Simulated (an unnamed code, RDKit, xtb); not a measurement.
# C6H12Si: which of the isomers drawn lies lowest?

A sample of isomers of C6H12Si is drawn. Aim: find which of them has the lowest free energy at 298.15 K, then its properties. The sample is small against all isomers, and the most stable one of this formula need not be in it.

The funnel: GFN2-xTB relaxations, single points with a density functional, relaxations at r2SCAN-D4/def2-SVP, harmonic vibrations (at GFN2-xTB), and a last energy at a higher level. All values are calculated.

### 1 Drawing up candidates

Isomers were taken from a list of plausible structures; this is a sample, not all of them. That gives 14 candidates.

```tsv
label	SMILES	spin
c011	C[SiH2][C@H]1[C@H]2C[C@@H]1C2	singlet
c025	CC#CC[SiH2]CC	singlet
c081	C#CCC[SiH2]CC	singlet
c216	C[C@]12C[C@H](C1)[C@@H]2[SiH3]	singlet
c319	C=C1CC[C@@H]1C[SiH3]	singlet
c400	C[SiH2][C@@H]1CC12CC2	singlet
c407	CC[C@H](C)C#C[SiH3]	singlet
c469	C=CCC[SiH]1CC1	singlet
c749	C=C[SiH2][C@H](C)C=C	singlet
c871	CC1=CC[Si@H](C)C1	singlet
c900	C1CC([SiH]2CC2)C1	singlet
c909	C=CC(=C)CC[SiH3]	singlet
c956	C=CCC[SiH2]C=C	singlet
c996	C=C(C)[SiH2]C1CC1	singlet
```

Candidates are built by distance geometry, with a force field where one applies, in up to four conformers (letters a to d).

**Question.** With final energies at CCSD(T)/def2-SVP + MP2/def2-TZVPP - MP2/def2-SVP, which structure will this search put lowest in free energy, and by what margin?

| quantity | value |
| --- | --- |
| lowest structure found | CC1=CC[Si@H](C)C1, singlet |
| next finalist | C=CC(=C)CC[SiH3], singlet, 29.8 kcal/mol higher in G |
| share at equilibrium, among the finalists | 100.0 % |

`CC1=CC[Si@H](C)C1` comes out lowest. The margin of 29.8 kcal/mol over the next finalist is beyond the usual error of the last level; it says nothing of structures that weren't ranked. GFN2-xTB, HF/STO-3G, r2SCAN-D4/def2-SVP, r2SCAN-D4/def2-SVP, relaxed, HF/def2-SVP and MP2/def2-SVP already put its bonding pattern lowest among the structures in one piece. 6 minima inside the window were never screened. The search is not exhaustive (a finite list of starts, one conformer a finalist), so a lower isomer can't be ruled out. Only 14 drawn patterns were tried, so whole families of isomers are missing, and the result ranks this sample alone.

One program was a development build of the unnamed code.
